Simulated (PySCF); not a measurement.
# C₅H₈Si: core binding energies at several levels of theory

Aim: compute the core binding energies of C₅H₈Si (`C#CC1C[SiH2]C1`) at several levels, and see how far they spread and what each costs.

The runs use PySCF 2.14.0, with density-fitted response routines of our own; the level of theory stands in each step. All values are computed, except where a source is named. Atoms are numbered from 0 throughout.

## 1. The starting structure

14 atoms, charge 0, multiplicity 1; geometry from: GFN2-xTB. The atoms were then displaced at random by about 0.01 Å, so the start is not that level's minimum.

Bonds of the start (Å): C0–C1 1.23, C1–C2 1.46, C2–C3 1.54, C3–Si4 1.95, Si4–C5 1.90, C5–C2 1.53, C0–H6 1.03, C2–H7 1.10, C3–H8 1.09, C3–H9 1.08, Si4–H10 1.46, Si4–H11 1.47, C5–H12 1.07, C5–H13 1.08.

## 2. Geometry optimisation at PBE0-D3(BJ)/def2-SVP

Job settings and geometry (Å):

```
{"job": {"xc": "PBE0", "basis": "def2-SVP", "d3": "d3bj", "grid": 1, "shake": 0.01, "kind": "geom"}, "charge": 0, "multiplicity": 1}
C      2.822980    -0.696940     0.434220
C      1.722670    -0.261240     0.098990
C      0.389250     0.212740    -0.248850
C     -0.180880     1.145790     0.831460
Si    -1.848640     0.143830     0.783570
C     -0.664710    -0.902770    -0.268980
H      3.761790    -1.028000     0.699360
H      0.468670     0.729910    -1.211840
H     -0.231190     2.197590     0.566110
H      0.323800     1.071890     1.787690
H     -2.948500     0.779350     0.063170
H     -2.310860    -0.421820     2.060150
H     -0.328530    -1.796350     0.221130
H     -0.983000    -1.189050    -1.263900
```

Run with:

```console
$ OMP_NUM_THREADS=1 python probes_run.py task.json out
```

The driver reads the jobs from task.json and runs them one after another.

The program printed:

```text
step   0  E = -484.15320806  max force = 0.067173
step   1  E = -484.15844974  max force = 0.009554
step   2  E = -484.15937342  max force = 0.006630
step   3  E = -484.16022617  max force = 0.003338
step   4  E = -484.16039732  max force = 0.002424
step   5  E = -484.16058513  max force = 0.001713
step   6  E = -484.16074028  max force = 0.002332
step   7  E = -484.16102495  max force = 0.004067
step   8  E = -484.16127209  max force = 0.004021
step   9  E = -484.16144799  max force = 0.001874
step  10  E = -484.16150059  max force = 0.000542
step  11  E = -484.16150664  max force = 0.000333
optimisation converged
```

It took 81 s on 1 thread of Arm Neoverse V1, shared host; peak memory 0.5 GiB.

Step by step:

| step | energy from step 0 (eV) | largest force component (eV/Å) |
| --- | --- | --- |
| 0 | 0.0000 | 3.4542 |
| 1 | -0.1426 | 0.4913 |
| 2 | -0.1678 | 0.3409 |
| 3 | -0.1910 | 0.1716 |
| 4 | -0.1956 | 0.1246 |
| 5 | -0.2007 | 0.0881 |
| 6 | -0.2050 | 0.1199 |
| 7 | -0.2127 | 0.2091 |
| 8 | -0.2194 | 0.2068 |
| 9 | -0.2242 | 0.0964 |
| 10 | -0.2257 | 0.0279 |
| 11 | -0.2258 | 0.0171 |

Distances of close pairs at the start and the end, largest changes first:

| bond | before (Å) | after (Å) | change (Å) |
| --- | --- | --- | --- |
| C3–Si4 | 1.946 | 1.897 | -0.049 |
| C0–H6 | 1.030 | 1.074 | +0.044 |
| Si4–H10 | 1.460 | 1.495 | +0.035 |
| C5–H12 | 1.073 | 1.102 | +0.029 |
| C2–C5 | 1.535 | 1.561 | +0.026 |
| C2–C3 | 1.537 | 1.561 | +0.024 |
| Si4–H11 | 1.471 | 1.495 | +0.024 |
| C3–H9 | 1.084 | 1.102 | +0.018 |

The end geometry stands in the next job.

| at the end point | value |
| --- | --- |
| point group (found at 0.08 Å tolerance) | Cs |
| rotational constants (GHz, main isotopes) | 8.390, 1.684, 1.508 |
| dipole moment (D) | 0.38 |

## 3. Core-electron binding energies: SCAN, X2C

Job settings and geometry (Å):

```
{"job": {"kind": "xps"}, "charge": 0, "multiplicity": 1}
C      2.925829    -0.522401     0.080561
C      1.763122    -0.201281    -0.039344
C      0.360897     0.172722    -0.150339
C     -0.205706     1.069570     0.995426
Si    -1.873406     0.213529     0.706384
C     -0.668354    -1.000474    -0.114152
H      3.956049    -0.808275     0.180167
H      0.227269     0.713443    -1.104299
H     -0.055017     2.150598     0.874282
H      0.222286     0.760367     1.962499
H     -2.766574     0.930259    -0.255044
H     -2.680884    -0.237264     1.880456
H     -0.343783    -1.763742     0.611297
H     -0.868667    -1.492324    -1.075335
```

With the program's defaults for keys left out, this is: delta-SCF UKS SCAN, pcX-2 on the ionised atom, pcseg-1 elsewhere, spin-free X2C.

The program printed:

```text
ground state, core basis on atom 0 (C), 159 functions
  cycle   1  E = -485.14298951  |g| = 5.57e-01
  cycle   2  E = -485.06586352  |g| = 7.37e-01
  cycle   3  E = -485.22217710  |g| = 1.54e-01
  cycle   4  E = -485.22653140  |g| = 9.33e-02
  cycle   5  E = -485.22866729  |g| = 2.22e-02
  cycle   6  E = -485.22879484  |g| = 5.55e-03
  cycle   7  E = -485.22880174  |g| = 1.01e-03
  cycle   8  E = -485.22880212  |g| = 3.40e-04
  E(ground) = -485.27075848 Eh
hole in C 1s of atom 0
  cycle   1  E = -473.99372274  |g| = 1.50e+00
  cycle   2  E = -471.56075332  |g| = 2.43e+00
  cycle   3  E = -474.32704888  |g| = 6.37e-01
  cycle   4  E = -474.44566450  |g| = 5.20e-01
  cycle   5  E = -474.54954149  |g| = 2.37e-01
  cycle   6  E = -474.57445871  |g| = 5.52e-02
  cycle   7  E = -474.57637966  |g| = 1.69e-02
  cycle   8  E = -474.57672288  |g| = 9.13e-03
  cycle   9  E = -474.57690088  |g| = 5.94e-03
  cycle  10  E = -474.57699600  |g| = 2.98e-03
  cycle  11  E = -474.57700916  |g| = 1.82e-03
  cycle  12  E = -474.57701167  |g| = 3.72e-04
  E(ion) = -474.61787242 Eh   <S^2> = 0.8286   hole on atom = 1.000   binding energy = 289.880 eV
ground state, core basis on atom 1 (C), 159 functions
  cycle   1  E = -485.22861475  |g| = 6.48e-02
  cycle   2  E = -485.22681408  |g| = 8.93e-02
  cycle   3  E = -485.22827788  |g| = 4.88e-02
  cycle   4  E = -485.22888288  |g| = 9.29e-03
  cycle   5  E = -485.22890701  |g| = 7.71e-04
  cycle   6  E = -485.22890622  |g| = 2.96e-04
  E(ground) = -485.27113286 Eh
hole in C 1s of atom 1
  cycle   1  E = -473.98411877  |g| = 1.51e+00
  cycle   2  E = -471.01313392  |g| = 2.42e+00
  cycle   3  E = -474.26814272  |g| = 5.92e-01
  cycle   4  E = -474.40490942  |g| = 5.55e-01
  cycle   5  E = -474.51801664  |g| = 2.70e-01
  cycle   6  E = -474.55313254  |g| = 8.03e-02
  cycle   7  E = -474.55677843  |g| = 2.21e-02
  cycle   8  E = -474.55731895  |g| = 1.26e-02
  cycle   9  E = -474.55769496  |g| = 8.23e-03
  cycle  10  E = -474.55791724  |g| = 5.62e-03
  cycle  11  E = -474.55798011  |g| = 3.02e-03
  cycle  12  E = -474.55799335  |g| = 8.30e-04
  cycle  13  E = -474.55799506  |g| = 5.72e-04
  cycle  14  E = -474.55799475  |g| = 1.96e-04
  E(ion) = -474.59880677 Eh   <S^2> = 0.8750   hole on atom = 1.000   binding energy = 290.409 eV
ground state, core basis on atom 2 (C), 159 functions
  cycle   1  E = -485.22651164  |g| = 6.05e-02
  cycle   2  E = -485.22589189  |g| = 5.36e-02
  cycle   3  E = -485.22572357  |g| = 5.88e-02
  cycle   4  E = -485.22664535  |g| = 8.94e-03
  cycle   5  E = -485.22666473  |g| = 8.69e-04
  cycle   6  E = -485.22666515  |g| = 2.01e-04
  E(ground) = -485.26790582 Eh
hole in C 1s of atom 2
  cycle   1  E = -473.93828721  |g| = 1.52e+00
  cycle   2  E = -472.73573024  |g| = 2.14e+00
  cycle   3  E = -474.28943989  |g| = 6.65e-01
  cycle   4  E = -474.34694009  |g| = 5.49e-01
  cycle   5  E = -474.51233449  |g| = 8.51e-02
  cycle   6  E = -474.51529313  |g| = 2.31e-02
  cycle   7  E = -474.51561532  |g| = 7.93e-03
  cycle   8  E = -474.51568363  |g| = 3.94e-03
  cycle   9  E = -474.51571255  |g| = 3.01e-03
  cycle  10  E = -474.51573341  |g| = 2.02e-03
  cycle  11  E = -474.51574898  |g| = 1.18e-03
  cycle  12  E = -474.51575856  |g| = 6.95e-04
  cycle  13  E = -474.51576151  |g| = 3.68e-04
  E(ion) = -474.55637178 Eh   <S^2> = 0.7797   hole on atom = 1.000   binding energy = 291.476 eV
ground state, core basis on atom 3 (C), 159 functions
  cycle   1  E = -485.22587275  |g| = 5.77e-02
  cycle   2  E = -485.22582252  |g| = 2.16e-02
  cycle   3  E = -485.22581486  |g| = 2.22e-02
  cycle   4  E = -485.22593754  |g| = 2.43e-03
  cycle   5  E = -485.22594049  |g| = 6.50e-04
  cycle   6  E = -485.22594239  |g| = 3.31e-04
  E(ground) = -485.26729917 Eh
hole in C 1s of atom 3
  cycle   1  E = -473.98237974  |g| = 1.51e+00
  cycle   2  E = -472.92027567  |g| = 2.03e+00
  cycle   3  E = -474.43570432  |g| = 5.09e-01
  cycle   4  E = -474.39252917  |g| = 5.55e-01
  cycle   5  E = -474.56110880  |g| = 1.13e-01
  cycle   6  E = -474.56723280  |g| = 3.18e-02
  cycle   7  E = -474.56774364  |g| = 6.78e-03
  cycle   8  E = -474.56777146  |g| = 3.55e-03
  cycle   9  E = -474.56778167  |g| = 1.57e-03
  cycle  10  E = -474.56778529  |g| = 8.16e-04
  cycle  11  E = -474.56778906  |g| = 5.13e-04
  cycle  12  E = -474.56778838  |g| = 3.69e-04
  E(ion) = -474.60800742 Eh   <S^2> = 0.7719   hole on atom = 1.000   binding energy = 290.054 eV
ground state, core basis on atom 4 (Si), 170 functions
  cycle   1  E = -485.31987485  |g| = 2.87e-01
  cycle   2  E = -485.31989640  |g| = 3.79e-02
  cycle   3  E = -485.31975271  |g| = 3.68e-02
  cycle   4  E = -485.32001593  |g| = 1.48e-02
  cycle   5  E = -485.32006451  |g| = 6.01e-03
  cycle   6  E = -485.32007348  |g| = 5.22e-04
  cycle   7  E = -485.32007325  |g| = 9.70e-05
  E(ground) = -485.31990489 Eh
hole in Si 1s of atom 4
  cycle   1  E = -416.39548060  |g| = 4.35e+00
  cycle   2  E = -414.23485118  |g| = 2.83e+00
  cycle   3  E = -401.75116002  |g| = 3.66e+00
  cycle   4  E = -417.34052705  |g| = 4.43e-01
  cycle   5  E = -417.27878613  |g| = 5.70e-01
  cycle   6  E = -417.43480057  |g| = 2.31e-01
  cycle   7  E = -417.46074833  |g| = 5.57e-02
  cycle   8  E = -417.46245943  |g| = 2.02e-02
  cycle   9  E = -417.46267647  |g| = 6.66e-03
  cycle  10  E = -417.46270036  |g| = 1.74e-03
  cycle  11  E = -417.46270135  |g| = 7.37e-04
  cycle  12  E = -417.46270211  |g| = 2.10e-04
  E(ion) = -417.47032681 Eh   <S^2> = 0.7526   hole on atom = 1.000   binding energy = 1846.281 eV
hole in Si 2p of atom 4
  cycle   1  E = -481.05484005  |g| = 1.24e+00
  cycle   2  E = -479.78098047  |g| = 1.64e+00
  cycle   3  E = -481.10120361  |g| = 6.43e-01
  cycle   4  E = -481.36958434  |g| = 1.75e-01
  cycle   5  E = -481.34173443  |g| = 2.84e-01
  cycle   6  E = -481.38502310  |g| = 4.24e-02
  cycle   7  E = -481.38595119  |g| = 1.44e-02
  cycle   8  E = -481.38606572  |g| = 3.86e-03
  cycle   9  E = -481.38607399  |g| = 9.81e-04
  cycle  10  E = -481.38607437  |g| = 3.35e-04
  E(ion) = -481.39737348 Eh   <S^2> = 0.7523   hole on atom = 1.002   binding energy = 106.738 eV
  2p3/2 = 106.531 eV   2p1/2 = 107.154 eV
```

Wall time 53 s (1 thread of Arm Neoverse V1, shared host); peak memory 0.69 GiB.

The holes in one table. −ε is the ground-state orbital energy:

| hole | stands for | environment | ΔSCF (eV; 2p as the shell's mean) | −ε (eV) | ⟨S²⟩ |
| --- | --- | --- | --- | --- | --- |
| C1s on C0 | C0 | terminal alkyne carbon | 289.88 | 273.3 | 0.829 |
| C1s on C1 | C1 | alkyne carbon | 290.41 (doubtful) | 273.6 | 0.875 |
| C1s on C2 | C2 | propargylic sp3 CH | 291.48 | 274.8 | 0.780 |
| C1s on C3 | C3, C5 | sp3 CH2 bonded to Si | 290.05 | 273.6 | 0.772 |
| Si1s on Si4 | Si4 | silicon bonded to 2 C, 2 H, in a 4-membered ring | 1846.28 | 1793.3 | 0.753 |
| Si2p on Si4 | Si4 | silicon bonded to 2 C, 2 H, in a 4-membered ring | 106.74 | 96.2 | 0.752 |

Each hole run stands for the others of its class of like atoms.

Doubtful: the ion did not converge, its hole moved, or its ⟨S²⟩ is well above 0.75.

With the spin-orbit splitting: Si4 2p3/2 106.53, 2p1/2 107.15 eV. The table gives each 2p level as the mean over the whole 2p shell (two parts 2p3/2, one part 2p1/2), which differs a little from the single hole in the log.

## 4. Core holes by ΔSCF: B3LYP, X2C

Settings changed since step 3:

```diff
@@ -1,2 +1,2 @@
-{"job": {"kind": "xps"}, "charge": 0, "multiplicity": 1}
+{"job": {"kind": "xps", "xc": "B3LYP"}, "charge": 0, "multiplicity": 1}
 C      2.925829    -0.522401     0.080561
```

With the program's defaults for keys left out, this is: delta-SCF UKS B3LYP, pcX-2 on the ionised atom, pcseg-1 elsewhere, spin-free X2C.

The program printed:

```text
ground state, core basis on atom 0 (C), 159 functions
  cycle   1  E = -485.30943472  |g| = 4.66e-01
  cycle   2  E = -485.28613832  |g| = 5.39e-01
  cycle   3  E = -485.36674441  |g| = 5.82e-02
  cycle   4  E = -485.36750267  |g| = 2.67e-02
  cycle   5  E = -485.36767586  |g| = 7.41e-03
  cycle   6  E = -485.36768372  |g| = 5.43e-03
  cycle   7  E = -485.36769173  |g| = 4.28e-04
  E(ground) = -485.36783632 Eh
hole in C 1s of atom 0
  cycle   1  E = -474.13445469  |g| = 1.51e+00
  cycle   2  E = -472.83558229  |g| = 2.08e+00
  cycle   3  E = -474.58252837  |g| = 4.71e-01
  cycle   4  E = -474.66325855  |g| = 2.81e-01
  cycle   5  E = -474.70492320  |g| = 6.63e-02
  cycle   6  E = -474.70720545  |g| = 9.87e-03
  cycle   7  E = -474.70728913  |g| = 6.06e-03
  cycle   8  E = -474.70732409  |g| = 4.56e-03
  cycle   9  E = -474.70734481  |g| = 1.63e-03
  cycle  10  E = -474.70735476  |g| = 6.77e-04
  cycle  11  E = -474.70735480  |g| = 2.01e-04
  E(ion) = -474.70757726 Eh   <S^2> = 0.7781   hole on atom = 1.000   binding energy = 290.080 eV
ground state, core basis on atom 1 (C), 159 functions
  cycle   1  E = -485.36781297  |g| = 4.57e-02
  cycle   2  E = -485.36740579  |g| = 4.56e-02
  cycle   3  E = -485.36765383  |g| = 3.28e-02
  cycle   4  E = -485.36791783  |g| = 4.64e-03
  cycle   5  E = -485.36792362  |g| = 4.21e-04
  E(ground) = -485.36800948 Eh
hole in C 1s of atom 1
  cycle   1  E = -474.12625093  |g| = 1.52e+00
  cycle   2  E = -473.13328276  |g| = 2.02e+00
  cycle   3  E = -474.46024965  |g| = 7.15e-01
  cycle   4  E = -474.63570720  |g| = 3.09e-01
  cycle   5  E = -474.68451539  |g| = 7.79e-02
  cycle   6  E = -474.68788134  |g| = 2.01e-02
  cycle   7  E = -474.68815758  |g| = 6.39e-03
  cycle   8  E = -474.68823167  |g| = 3.59e-03
  cycle   9  E = -474.68827913  |g| = 2.11e-03
  cycle  10  E = -474.68829250  |g| = 7.42e-04
  cycle  11  E = -474.68829306  |g| = 2.36e-04
  E(ion) = -474.68846968 Eh   <S^2> = 0.7872   hole on atom = 1.000   binding energy = 290.605 eV
ground state, core basis on atom 2 (C), 159 functions
  cycle   1  E = -485.36468779  |g| = 4.39e-02
  cycle   2  E = -485.36464184  |g| = 2.28e-02
  cycle   3  E = -485.36470559  |g| = 1.58e-02
  cycle   4  E = -485.36476254  |g| = 3.79e-03
  cycle   5  E = -485.36476651  |g| = 5.48e-04
  cycle   6  E = -485.36476682  |g| = 1.26e-04
  E(ground) = -485.36482059 Eh
hole in C 1s of atom 2
  cycle   1  E = -474.08274027  |g| = 1.53e+00
  cycle   2  E = -473.16310555  |g| = 2.00e+00
  cycle   3  E = -474.52142734  |g| = 5.19e-01
  cycle   4  E = -474.55036763  |g| = 4.44e-01
  cycle   5  E = -474.65097385  |g| = 5.32e-02
  cycle   6  E = -474.65219804  |g| = 1.29e-02
  cycle   7  E = -474.65229982  |g| = 2.15e-03
  cycle   8  E = -474.65230468  |g| = 8.36e-04
  cycle   9  E = -474.65230491  |g| = 3.34e-04
  E(ion) = -474.65236845 Eh   <S^2> = 0.7608   hole on atom = 1.000   binding energy = 291.501 eV
ground state, core basis on atom 3 (C), 159 functions
  cycle   1  E = -485.36456063  |g| = 4.32e-02
  cycle   2  E = -485.36451667  |g| = 2.09e-02
  cycle   3  E = -485.36454461  |g| = 1.78e-02
  cycle   4  E = -485.36461268  |g| = 5.61e-03
  cycle   5  E = -485.36462127  |g| = 5.25e-04
  cycle   6  E = -485.36462223  |g| = 1.34e-04
  E(ground) = -485.36468598 Eh
hole in C 1s of atom 3
  cycle   1  E = -474.12696377  |g| = 1.52e+00
  cycle   2  E = -473.34560487  |g| = 1.91e+00
  cycle   3  E = -474.63720553  |g| = 3.72e-01
  cycle   4  E = -474.62991721  |g| = 3.75e-01
  cycle   5  E = -474.70163959  |g| = 6.62e-02
  cycle   6  E = -474.70371309  |g| = 1.67e-02
  cycle   7  E = -474.70385801  |g| = 2.87e-03
  cycle   8  E = -474.70386398  |g| = 1.50e-03
  cycle   9  E = -474.70386514  |g| = 5.33e-04
  cycle  10  E = -474.70386569  |g| = 2.01e-04
  E(ion) = -474.70398176 Eh   <S^2> = 0.7611   hole on atom = 1.000   binding energy = 290.093 eV
ground state, core basis on atom 4 (Si), 170 functions
  cycle   1  E = -485.43162563  |g| = 1.64e-01
  cycle   2  E = -485.43171752  |g| = 3.55e-02
  cycle   3  E = -485.43176344  |g| = 2.08e-02
  cycle   4  E = -485.43183269  |g| = 5.14e-03
  cycle   5  E = -485.43183859  |g| = 1.09e-03
  cycle   6  E = -485.43183952  |g| = 4.32e-04
  E(ground) = -485.43206751 Eh
hole in Si 1s of atom 4
  cycle   1  E = -416.54616896  |g| = 4.39e+00
  cycle   2  E = -416.08843877  |g| = 2.32e+00
  cycle   3  E = -416.53096064  |g| = 1.31e+00
  cycle   4  E = -417.57408208  |g| = 3.13e-01
  cycle   5  E = -417.54271869  |g| = 4.11e-01
  cycle   6  E = -417.62789400  |g| = 8.12e-02
  cycle   7  E = -417.63099689  |g| = 2.06e-02
  cycle   8  E = -417.63122206  |g| = 4.81e-03
  cycle   9  E = -417.63123515  |g| = 1.09e-03
  cycle  10  E = -417.63123619  |g| = 2.99e-04
  E(ion) = -417.63141823 Eh   <S^2> = 0.7520   hole on atom = 1.000   binding energy = 1844.950 eV
hole in Si 2p of atom 4
  cycle   1  E = -481.17517965  |g| = 1.23e+00
  cycle   2  E = -480.78763698  |g| = 1.27e+00
  cycle   3  E = -481.42044555  |g| = 3.62e-01
  cycle   4  E = -481.50119326  |g| = 1.28e-01
  cycle   5  E = -481.49964086  |g| = 1.40e-01
  cycle   6  E = -481.50964905  |g| = 1.70e-02
  cycle   7  E = -481.50981255  |g| = 2.93e-03
  cycle   8  E = -481.50981758  |g| = 1.36e-03
  cycle   9  E = -481.50981843  |g| = 3.84e-04
  E(ion) = -481.50999395 Eh   <S^2> = 0.7522   hole on atom = 1.002   binding energy = 106.725 eV
  2p3/2 = 106.527 eV   2p1/2 = 107.145 eV
```

Wall time 56 s (1 thread of Arm Neoverse V1, shared host); peak memory 0.73 GiB.

The holes in one table. −ε is the ground-state orbital energy:

| hole | stands for | environment | ΔSCF (eV; 2p as the shell's mean) | −ε (eV) | ⟨S²⟩ |
| --- | --- | --- | --- | --- | --- |
| C1s on C0 | C0 | terminal alkyne carbon | 290.08 | 276.7 | 0.778 |
| C1s on C1 | C1 | alkyne carbon | 290.61 | 277.0 | 0.787 |
| C1s on C2 | C2 | propargylic sp3 CH | 291.50 | 278.1 | 0.761 |
| C1s on C3 | C3, C5 | sp3 CH2 bonded to Si | 290.09 | 276.9 | 0.761 |
| Si1s on Si4 | Si4 | silicon bonded to 2 C, 2 H, in a 4-membered ring | 1844.95 | 1802.8 | 0.752 |
| Si2p on Si4 | Si4 | silicon bonded to 2 C, 2 H, in a 4-membered ring | 106.73 | 98.7 | 0.752 |

Each hole run stands for the others of its class of like atoms.

With the spin-orbit splitting: Si4 2p3/2 106.53, 2p1/2 107.15 eV. The table gives each 2p level as the mean over the whole 2p shell (two parts 2p3/2, one part 2p1/2), which differs a little from the single hole in the log.

(Continued in part 2 of 4.)
